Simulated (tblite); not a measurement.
# How the settings of tblite move a run on BaTe

Simulated with tblite 0.8.0. This is a test of settings. The cell was built from a prototype and was relaxed with r2SCAN in plane waves (unnamed code). Not every such cell is a known phase. All runs are without spin polarisation.

It is cubic, F-43m (No. 216); a = 7.828 Å in the conventional setting, 59.97 Å³ an atom. Ba has 4 Te at 3.39 Å; Te has 4 Ba at 3.39 Å.

The base run uses GFN1-xTB on a cluster of 8 atoms.

```python
import json
from ase import Atoms
from ase.build import make_supercell
from ase.units import Bohr, GPa, Hartree
from tblite.interface import Calculator

atoms = Atoms(['Ba', 'Te'],
              cell=[[0.0, 3.91415867, 3.91415867], [3.91415867, 0.0, 3.91415867], [3.91415867, 3.91415867, 0.0]],
              scaled_positions=[[0.0, 0.0, 0.0], [0.25, 0.25, 0.25]],
              pbc=True)
cluster = make_supercell(atoms, [[-1, 1, 1], [-1, -1, 1], [1, -1, 1]])
calc = Calculator('GFN1-xTB', cluster.numbers, cluster.positions / Bohr, lattice=cluster.cell[:] / Bohr, periodic=cluster.pbc)
calc.set('temperature', 0.02 / Hartree)
calc.set('max-iter', 150)
res = calc.singlepoint()
levels = res.get('orbital-energies') * Hartree
nv = round(res.get('orbital-occupations').sum() / 2)
cells = len(cluster) // len(atoms)
out = {'energy_per_cell': res.get('energy') * Hartree / cells, 'homo': levels[nv - 1], 'lumo': levels[nv],
       'stress': (-res.get('virial') * Hartree / cluster.get_volume() / GPa).tolist(), 'charges': res.get('charges')[:len(atoms)].tolist(), 'electrons': 2 * nv / cells}
json.dump(out, open('results.json', 'w'))
for key, value in out.items():
    print(key, value)
```

Command: `python run.py`. It took 1.1 s on 1 thread of Arm Neoverse V1 (shared host), peak memory 0.095 GiB.

It converged with a gap of 1.79 eV and a pressure of -3.29 GPa (positive in compression). xTB was fitted to molecules, so gaps, charges and pressures of solids can be far off.

Each further run moved one setting: mixer-damping (damping of the charge mixer); accuracy (scale of the thresholds). Changes are from the base run, which isn't itself converged in every setting; energies of another Hamiltonian, functional, basis or charge aren't compared, and those at a high electronic temperature are mostly its entropy term.

| setting | how it ended | gap change (eV) | energy change (meV/atom) | pressure change (GPa) | time (s) |
| --- | --- | --- | --- | --- | --- |
| mixer-damping = 0.1 | converged | 0.00 | 0.0 | 0.00 | 1.1 |
| accuracy = 0.01 | converged | 0.00 | 0.0 | 0.00 | 1.1 |
| accuracy = 10.0 | converged | 0.00 | 0.0 | 0.00 | 1.1 |
| accuracy = 1000.0 (poor on purpose) | converged | 0.02 | 0.2 | -0.02 | 1.1 |

mixer-damping = 0.1 changes nothing that matters here. accuracy = 0.01 changes nothing that matters here. accuracy = 10.0 changes nothing that matters here.

Spin-orbit coupling is left out, which matters wherever the heavy atoms make up the band edges.
